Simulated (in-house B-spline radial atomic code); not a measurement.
# Mt⁵⁺: binding energies from hole states

How much more does a second hole in Mt⁵⁺ cost because of the first?

Method: Dirac-Hartree-Fock, average of configuration, Fermi nucleus, basis-set limit. Code: in-house B-spline radial atomic code version 1.

## Step 1: The atom as given

| Item | Value |
| --- | --- |
| element | meitnerium (Z = 109) |
| charge | +5 |
| electrons | 104 |
| configuration | [Rn] 5f14 6d4 |
| Hamiltonian | Dirac-Coulomb |
| nucleus | Fermi, rms radius 6.020 fm |

Outer shells as boxes (Hund's rule):

[Rn] 5f14 6d4
```
[Rn] core
5f [↑↓][↑↓][↑↓][↑↓][↑↓][↑↓][↑↓]
6d [↑ ][↑ ][↑ ][↑ ][  ]
```

The boxes draw the filling by Hund's rule, which heavy ions in jj coupling don't follow; these runs average over all states of the configuration.

The configuration is taken from the isoelectronic series, and need not be the lowest at this charge.

Input settings:

```ini
Z = 109
electrons = 104.0
configuration = [Rn] 5f14 6d4
hamiltonian = dirac
method = hf
spin_polarised = False
nucleus = fermi
rms_radius = 6.019619753085271
mass_number = 277
atomic_mass = 277.153525
speed_of_light = 137.035999084
```

From the earlier run of the reference: total energy -43920.372277 hartree. Levels, eight at most:

```csv
orbital,occupation,energy (eV),<r> (bohr)
5d5/2,6,-309.42,0.6387
6s1/2,2,-187.05,1.008
6p1/2,2,-148.07,1.076
5f5/2,6,-124.68,0.7607
5f7/2,8,-119.54,0.7790
6p3/2,4,-110.69,1.289
6d3/2,1.6,-66.273,1.602
6d5/2,2.4,-63.475,1.679
```

Single holes known from earlier runs (ΔSCF): 2s 36056.3 eV, 3p1/2 9209.02 eV, 3p3/2 6963.89 eV, 3d3/2 6201.32 eV, 3d5/2 5807.37 eV, 4p3/2 1935.39 eV, 4d3/2 1565.09 eV, 5p1/2 659.70 eV, 5d5/2 303.37 eV, 6p3/2 109.54 eV.

## Step 2: The 2s and 5p1/2 holes

In configurations, a minus sign after the shell means j = l − 1/2 and a plus sign j = l + 1/2; the count of electrons follows.

The settings differ from step 1 so:

```diff
@@ -1,4 +1,4 @@
 Z = 109
-electrons = 104.0
-configuration = [Rn] 5f14 6d4
+electrons = 102.0
+configuration = 1s2 2s1 2p6 3s2 3p6 3d10 4s2 4p6 4d10 4f14 5s2 5p-1 5p+4 5d10 5f14 6s2 6p6 6d4
 hamiltonian = dirac
```

From the run's result record (rounded, not every field):

```text
{
  "status": "converged",
  "scf [iteration, energy, orbital gradient]": [
    [1, -42532.703792, 3.42],
    [2, -42555.7970228, 1.15],
    [3, -42568.9936672, 0.236],
    [4, -42569.575656, 0.0646],
    [5, -42569.6180354, 0.0187],
    [6, -42569.6230508, 0.00851],
    [7, -42569.6240165, 0.000383],
    [8, -42569.6240187, 0.000153],
    [9, -42569.6240189, 3.71e-06],
    [10, -42569.6240189, 2.25e-07]
  ],
  "energy [hartree]": {"total": -42569.6240189, "kinetic": 58223.6788883, "nuclear": -115251.712918, "coulomb": 15055.8694454, "exact_exchange": -597.459434908},
  "breit [hartree]": {"gaunt": 74.62398, "retardation": -7.619204, "frequency_dependence": -2.349602},
  "qed [hartree]": {"self_energy": 70.02156, "uehling": -23.59564, "wichmann_kroll": 1.475364},
  "recoil [hartree]": 0.04161669,
  "total_with_corrections [hartree]": -42457.0259519,
  "orbitals [hartree, bohr; first row names the columns]": [
    ["name", "occ", "eps", "<r>"],
    ["1s1/2", 2.0, -6598.6351, 0.010342],
    ["2s1/2", 1.0, -1345.4791, 0.042413],
    ["2p1/2", 2.0, -1307.141, 0.03311],
    ["2p3/2", 4.0, -962.03125, 0.045873],
    ["3s1/2", 2.0, -365.86985, 0.11132],
    ["3p1/2", 2.0, -348.76453, 0.10315],
    ["3p3/2", 4.0, -264.57588, 0.12572],
    ["3d3/2", 4.0, -237.54917, 0.10716],
    ["3d5/2", 6.0, -222.51214, 0.11345],
    ["4s1/2", 2.0, -108.23155, 0.23875],
    ["4p1/2", 2.0, -99.66711, 0.23448],
    ["4p3/2", 4.0, -75.641765, 0.27474],
    ["4d3/2", 4.0, -62.138419, 0.26589],
    ["4d5/2", 6.0, -58.073042, 0.27718],
    ["4f5/2", 6.0, -40.047372, 0.25637],
    ["4f7/2", 8.0, -38.865994, 0.2617],
    ["5s1/2", 2.0, -30.888163, 0.47622],
    ["5p1/2", 1.0, -27.2333, 0.48647],
    ["5p3/2", 4.0, -20.372668, 0.5633],
    ["5d3/2", 4.0, -14.471169, 0.59859],
    ["5d5/2", 6.0, -13.563727, 0.62145],
    ["5f5/2", 6.0, -6.4939613, 0.7207],
    ["5f7/2", 8.0, -6.3127635, 0.7346],
    ["6s1/2", 2.0, -8.51264, 0.975],
    ["6p1/2", 2.0, -7.0083911, 1.0312],
    ["6p3/2", 4.0, -5.489545, 1.219],
    ["6d3/2", 1.6, -3.6842485, 1.4513],
    ["6d5/2", 2.4, -3.5496364, 1.5122]
  ],
  "sum_r [bohr^k]": {"-1": 1057.976, "1": 45.61401, "2": 38.89417},
  "energy_minus_base [hartree]": 1350.74826,
  "energy_minus_base_with_corrections [hartree]": 1342.86423
}
```

Wall time 1.8 s (1 thread, shared host).

energy_minus_base is the energy less that of the reference run.

## Step 3: The 3p1/2 and 5d5/2 holes

Input settings:

```ini
Z = 109
electrons = 102.0
configuration = 1s2 2s2 2p6 3s2 3p-1 3p+4 3d10 4s2 4p6 4d10 4f14 5s2 5p6 5d-4 5d+5 5f14 6s2 6p6 6d4
hamiltonian = dirac
method = hf
spin_polarised = False
nucleus = fermi
rms_radius = 6.019619753085271
mass_number = 277
atomic_mass = 277.153525
speed_of_light = 137.035999084
```

Main fields:

```text
{
  "status": "converged",
  "scf [iteration, energy, orbital gradient]": [
    [1, -43532.7843857, 4.05],
    [2, -43557.3062974, 0.846],
    [3, -43569.0724112, 0.212],
    [4, -43569.6284664, 0.0796],
    [5, -43569.6729218, 0.0171],
    [6, -43569.677864, 0.0076],
    [7, -43569.6787878, 0.000355],
    [8, -43569.67879, 0.000121],
    [9, -43569.6787902, 3.66e-06],
    [10, -43569.6787902, 2.86e-07]
  ],
  "energy [hartree]": {"total": -43569.6787902, "kinetic": 60136.1900737, "nuclear": -118292.550047, "coulomb": 15205.5911309, "exact_exchange": -618.909947776},
  "breit [hartree]": {"gaunt": 77.92697, "retardation": -7.975019, "frequency_dependence": -2.312417},
  "qed [hartree]": {"self_energy": 74.6993, "uehling": -25.23471, "wichmann_kroll": 1.567385},
  "recoil [hartree]": 0.04426551,
  "total_with_corrections [hartree]": -43450.9630204,
  "orbitals [hartree, bohr; first row names the columns]": [
    ["name", "occ", "eps", "<r>"],
    ["1s1/2", 2.0, -6584.3852, 0.01034],
    ["2s1/2", 2.0, -1336.2341, 0.042404],
    ["2p1/2", 2.0, -1297.5653, 0.033256],
    ["2p3/2", 4.0, -955.61649, 0.046019],
    ["3s1/2", 2.0, -363.69473, 0.11174],
    ["3p1/2", 1.0, -346.64544, 0.10394],
    ["3p3/2", 4.0, -262.86021, 0.12622],
    ["3d3/2", 4.0, -235.04361, 0.1078],
    ["3d5/2", 6.0, -220.89935, 0.11403],
    ["4s1/2", 2.0, -107.74542, 0.23928],
    ["4p1/2", 2.0, -98.92021, 0.23493],
    ["4p3/2", 4.0, -75.157027, 0.27559],
    ["4d3/2", 4.0, -61.653906, 0.26702],
    ["4d5/2", 6.0, -57.635155, 0.27841],
    ["4f5/2", 6.0, -39.884825, 0.25696],
    ["4f7/2", 8.0, -38.747498, 0.26192],
    ["5s1/2", 2.0, -30.838705, 0.47722],
    ["5p1/2", 2.0, -26.929424, 0.4866],
    ["5p3/2", 4.0, -20.181707, 0.56523],
    ["5d3/2", 4.0, -14.463377, 0.60004],
    ["5d5/2", 5.0, -13.451599, 0.62363],
    ["5f5/2", 6.0, -6.4930649, 0.72235],
    ["5f7/2", 8.0, -6.2365346, 0.73927],
    ["6s1/2", 2.0, -8.4868852, 0.97789],
    ["6p1/2", 2.0, -6.9927029, 1.0359],
    ["6p3/2", 4.0, -5.47023, 1.2234],
    ["6d3/2", 1.6, -3.6810525, 1.4543],
    ["6d5/2", 2.4, -3.5359565, 1.5194]
  ],
  "sum_r [bohr^k]": {"-1": 1085.922, "1": 45.57974, "2": 38.98973},
  "energy_minus_base [hartree]": 350.693486,
  "energy_minus_base_with_corrections [hartree]": 348.927157
}
```

Run time: 1.8 s. Hardware: 1 thread, shared host.

## Step 4: The 3d5/2 and 4p3/2 holes

Input settings:

```ini
Z = 109
electrons = 102.0
configuration = 1s2 2s2 2p6 3s2 3p6 3d-4 3d+5 4s2 4p-2 4p+3 4d10 4f14 5s2 5p6 5d10 5f14 6s2 6p6 6d4
hamiltonian = dirac
method = hf
spin_polarised = False
nucleus = fermi
rms_radius = 6.019619753085271
mass_number = 277
atomic_mass = 277.153525
speed_of_light = 137.035999084
```

Main fields:

```text
{
  "status": "converged",
  "scf [iteration, energy, orbital gradient]": [
    [1, -43593.6533914, 3.55],
    [2, -43619.2421768, 0.916],
    [3, -43632.9499411, 0.221],
    [4, -43633.5604186, 0.065],
    [5, -43633.6057588, 0.0179],
    [6, -43633.6108847, 0.00946],
    [7, -43633.6119746, 0.000436],
    [8, -43633.6119772, 0.000123],
    [9, -43633.6119774, 3.54e-06],
    [10, -43633.6119774, 2.78e-07]
  ],
  "energy [hartree]": {"total": -43633.6119774, "kinetic": 60515.2857461, "nuclear": -118693.791487, "coulomb": 15163.6943897, "exact_exchange": -618.800626688},
  "breit [hartree]": {"gaunt": 78.90525, "retardation": -8.014228, "frequency_dependence": -2.221721},
  "qed [hartree]": {"self_energy": 74.9455, "uehling": -25.36104, "wichmann_kroll": 1.576799},
  "recoil [hartree]": 0.0438056,
  "total_with_corrections [hartree]": -43513.7376083,
  "orbitals [hartree, bohr; first row names the columns]": [
    ["name", "occ", "eps", "<r>"],
    ["1s1/2", 2.0, -6582.2849, 0.010342],
    ["2s1/2", 2.0, -1336.4616, 0.042423],
    ["2p1/2", 2.0, -1298.133, 0.033242],
    ["2p3/2", 4.0, -955.79318, 0.046036],
    ["3s1/2", 2.0, -364.95175, 0.11174],
    ["3p1/2", 2.0, -347.18759, 0.10364],
    ["3p3/2", 4.0, -263.51949, 0.12638],
    ["3d3/2", 4.0, -236.61269, 0.10779],
    ["3d5/2", 5.0, -221.80991, 0.11459],
    ["4s1/2", 2.0, -108.29763, 0.23888],
    ["4p1/2", 2.0, -99.820842, 0.23462],
    ["4p3/2", 3.0, -75.818882, 0.276],
    ["4d3/2", 4.0, -62.383699, 0.26618],
    ["4d5/2", 6.0, -58.147373, 0.27694],
    ["4f5/2", 6.0, -40.73342, 0.2555],
    ["4f7/2", 8.0, -39.414048, 0.26095],
    ["5s1/2", 2.0, -31.127427, 0.47542],
    ["5p1/2", 2.0, -27.231688, 0.48396],
    ["5p3/2", 4.0, -20.401884, 0.56178],
    ["5d3/2", 4.0, -14.621661, 0.5957],
    ["5d5/2", 6.0, -13.577333, 0.62035],
    ["5f5/2", 6.0, -6.5927566, 0.7134],
    ["5f7/2", 8.0, -6.3584253, 0.73011],
    ["6s1/2", 2.0, -8.5135033, 0.97453],
    ["6p1/2", 2.0, -7.017681, 1.0318],
    ["6p3/2", 4.0, -5.4803891, 1.2202],
    ["6d3/2", 1.6, -3.690563, 1.4495],
    ["6d5/2", 2.4, -3.5478366, 1.513]
  ],
  "sum_r [bohr^k]": {"-1": 1089.606, "1": 45.65471, "2": 38.89498},
  "energy_minus_base [hartree]": 286.760299,
  "energy_minus_base_with_corrections [hartree]": 286.152569
}
```

Run time: 1.8 s. Hardware: 1 thread, shared host.

## Step 5: The 3d3/2 and 4d3/2 holes

Input settings:

```ini
Z = 109
electrons = 102.0
configuration = 1s2 2s2 2p6 3s2 3p6 3d-3 3d+6 4s2 4p6 4d-3 4d+6 4f14 5s2 5p6 5d10 5f14 6s2 6p6 6d4
hamiltonian = dirac
method = hf
spin_polarised = False
nucleus = fermi
rms_radius = 6.019619753085271
mass_number = 277
atomic_mass = 277.153525
speed_of_light = 137.035999084
```

Main fields:

```text
{
  "status": "converged",
  "scf [iteration, energy, orbital gradient]": [
    [1, -43592.763473, 29.3],
    [2, -43698.0216277, 16.6],
    [3, -43633.4643637, 2.78],
    [4, -43633.3746774, 1.84],
    [5, -43633.0464932, 0.633],
    [6, -43632.9556467, 0.343],
    [7, -43632.9420294, 0.0675],
    [8, -43632.9426559, 0.00526],
    [9, -43632.9429282, 0.000588],
    [10, -43632.9429331, 0.000131],
    [11, -43632.9429331, 6.34e-05],
    [12, -43632.9429331, 5.64e-06],
    [13, -43632.9429331, 1.12e-06],
    [14, -43632.9429331, 1.78e-07]
  ],
  "energy [hartree]": {"total": -43632.9429331, "kinetic": 60486.6939827, "nuclear": -118652.509674, "coulomb": 15151.8768183, "exact_exchange": -619.004059666},
  "breit [hartree]": {"gaunt": 78.76813, "retardation": -8.033478, "frequency_dependence": -2.263857},
  "qed [hartree]": {"self_energy": 75.03104, "uehling": -25.3629, "wichmann_kroll": 1.57698},
  "recoil [hartree]": 0.04392869,
  "total_with_corrections [hartree]": -43513.1830848,
  "orbitals [hartree, bohr; first row names the columns]": [
    ["name", "occ", "eps", "<r>"],
    ["1s1/2", 2.0, -6582.7618, 0.010342],
    ["2s1/2", 2.0, -1337.0502, 0.04242],
    ["2p1/2", 2.0, -1298.4071, 0.03323],
    ["2p3/2", 4.0, -956.61705, 0.046035],
    ["3s1/2", 2.0, -365.23503, 0.1117],
    ["3p1/2", 2.0, -346.84261, 0.10362],
    ["3p3/2", 4.0, -264.02605, 0.12619],
    ["3d3/2", 3.0, -220.939, 0.10247],
    ["3d5/2", 6.0, -222.16334, 0.11396],
    ["4s1/2", 2.0, -108.54338, 0.23887],
    ["4p1/2", 2.0, -99.625591, 0.23458],
    ["4p3/2", 4.0, -75.873129, 0.27488],
    ["4d3/2", 3.0, -78.252282, 0.27316],
    ["4d5/2", 6.0, -58.421278, 0.27703],
    ["4f5/2", 6.0, -40.504386, 0.25574],
    ["4f7/2", 8.0, -39.590624, 0.26045],
    ["5s1/2", 2.0, -31.150367, 0.47516],
    ["5p1/2", 2.0, -27.208725, 0.48407],
    ["5p3/2", 4.0, -20.438469, 0.56212],
    ["5d3/2", 4.0, -14.579574, 0.59498],
    ["5d5/2", 6.0, -13.603779, 0.61969],
    ["5f5/2", 6.0, -6.5675922, 0.71485],
    ["5f7/2", 8.0, -6.3748191, 0.72877],
    ["6s1/2", 2.0, -8.5167246, 0.97423],
    ["6p1/2", 2.0, -7.0140486, 1.0321],
    ["6p3/2", 4.0, -5.4862737, 1.2193],
    ["6d3/2", 1.6, -3.6841882, 1.4516],
    ["6d5/2", 2.4, -3.5510893, 1.5115]
  ],
  "sum_r [bohr^k]": {"-1": 1089.227, "1": 45.65324, "2": 38.87669},
  "energy_minus_base [hartree]": 287.429343,
  "energy_minus_base_with_corrections [hartree]": 286.707093
}
```

It took 2.1 s on 1 thread, shared host.

## Step 6: The 3p3/2 and 6p3/2 holes

Input settings:

```ini
Z = 109
electrons = 102.0
configuration = 1s2 2s2 2p6 3s2 3p-2 3p+3 3d10 4s2 4p6 4d10 4f14 5s2 5p6 5d10 5f14 6s2 6p-2 6p+3 6d4
hamiltonian = dirac
method = hf
spin_polarised = False
nucleus = fermi
rms_radius = 6.019619753085271
mass_number = 277
atomic_mass = 277.153525
speed_of_light = 137.035999084
```

Main fields:

```text
{
  "status": "converged",
  "scf [iteration, energy, orbital gradient]": [
    [1, -43626.640596, 3.49],
    [2, -43648.638201, 1.51],
    [3, -43659.2367894, 0.36],
    [4, -43659.6958676, 0.121],
    [5, -43659.7344387, 0.0553],
    [6, -43659.7384249, 0.00715],
    [7, -43659.7388637, 0.0093],
    [8, -43659.7390131, 0.00246],
    [9, -43659.7390184, 0.000173],
    [10, -43659.7390185, 5.46e-05],
    [11, -43659.7390185, 5.67e-06],
    [12, -43659.7390185, 1.16e-06],
    [13, -43659.7390185, 4.89e-08]
  ],
  "energy [hartree]": {"total": -43659.7390185, "kinetic": 60510.4439918, "nuclear": -118816.847314, "coulomb": 15269.9535513, "exact_exchange": -623.289247682},
  "breit [hartree]": {"gaunt": 78.70583, "retardation": -7.977872, "frequency_dependence": -2.149063},
  "qed [hartree]": {"self_energy": 74.82386, "uehling": -25.35588, "wichmann_kroll": 1.576301},
  "recoil [hartree]": 0.04351931,
  "total_with_corrections [hartree]": -43540.0723242,
  "orbitals [hartree, bohr; first row names the columns]": [
    ["name", "occ", "eps", "<r>"],
    ["1s1/2", 2.0, -6580.8981, 0.010342],
    ["2s1/2", 2.0, -1334.2987, 0.042422],
    ["2p1/2", 2.0, -1296.132, 0.033234],
    ["2p3/2", 4.0, -953.62152, 0.046073],
    ["3s1/2", 2.0, -362.71878, 0.11179],
    ["3p1/2", 2.0, -345.16647, 0.1037],
    ["3p3/2", 3.0, -261.85285, 0.12741],
    ["3d3/2", 4.0, -234.55744, 0.10793],
    ["3d5/2", 6.0, -219.66423, 0.11417],
    ["4s1/2", 2.0, -107.25436, 0.23949],
    ["4p1/2", 2.0, -98.588394, 0.23522],
    ["4p3/2", 4.0, -74.639459, 0.27563],
    ["4d3/2", 4.0, -61.212032, 0.2673],
    ["4d5/2", 6.0, -57.180758, 0.27848],
    ["4f5/2", 6.0, -39.515768, 0.25714],
    ["4f7/2", 8.0, -38.299638, 0.26248],
    ["5s1/2", 2.0, -30.503839, 0.4784],
    ["5p1/2", 2.0, -26.614056, 0.4875],
    ["5p3/2", 4.0, -19.923076, 0.5682],
    ["5d3/2", 4.0, -14.167596, 0.60305],
    ["5d5/2", 6.0, -13.165244, 0.62777],
    ["5f5/2", 6.0, -6.2604047, 0.73148],
    ["5f7/2", 8.0, -6.0449278, 0.74776],
    ["6s1/2", 2.0, -8.2931335, 0.98349],
    ["6p1/2", 2.0, -6.8551246, 1.0446],
    ["6p3/2", 3.0, -5.606006, 1.2348],
    ["6d3/2", 1.6, -3.617865, 1.4755],
    ["6d5/2", 2.4, -3.4600665, 1.5443]
  ],
  "sum_r [bohr^k]": {"-1": 1090.735, "1": 45.30307, "2": 38.53998},
  "energy_minus_base [hartree]": 260.633258,
  "energy_minus_base_with_corrections [hartree]": 259.817854
}
```

It took 2.1 s on 1 thread, shared host.

## Step 7: What the holes cost

| two holes | ΔSCF (eV) | less the two single holes (eV) |
| --- | --- | --- |
| 2s and 5p1/2 | 36755.7 | 39.70 |
| 3p1/2 and 5d5/2 | 9542.86 | 30.47 |
| 3d5/2 and 4p3/2 | 7803.15 | 60.38 |
| 3d3/2 and 4d3/2 | 7821.35 | 54.95 |
| 3p3/2 and 6p3/2 | 7092.19 | 18.77 |

Two holes cost more than the sum of each, because the second electron leaves a more charged ion. The excess runs from 18.8 eV (3p3/2 and 6p3/2) to 60.4 eV (3d5/2 and 4p3/2); it tends to be largest where both holes are compact. Two partly filled shells share a symmetry and can mix in the average, which may lower the energy, in these hole states: 3p1/2 and 5d5/2; 3d5/2 and 4p3/2; 3d3/2 and 4d3/2; 3p3/2 and 6p3/2; 3d3/2; 3d5/2; 4d3/2; 5d5/2. Values are for the free ion, measured from the vacuum level.
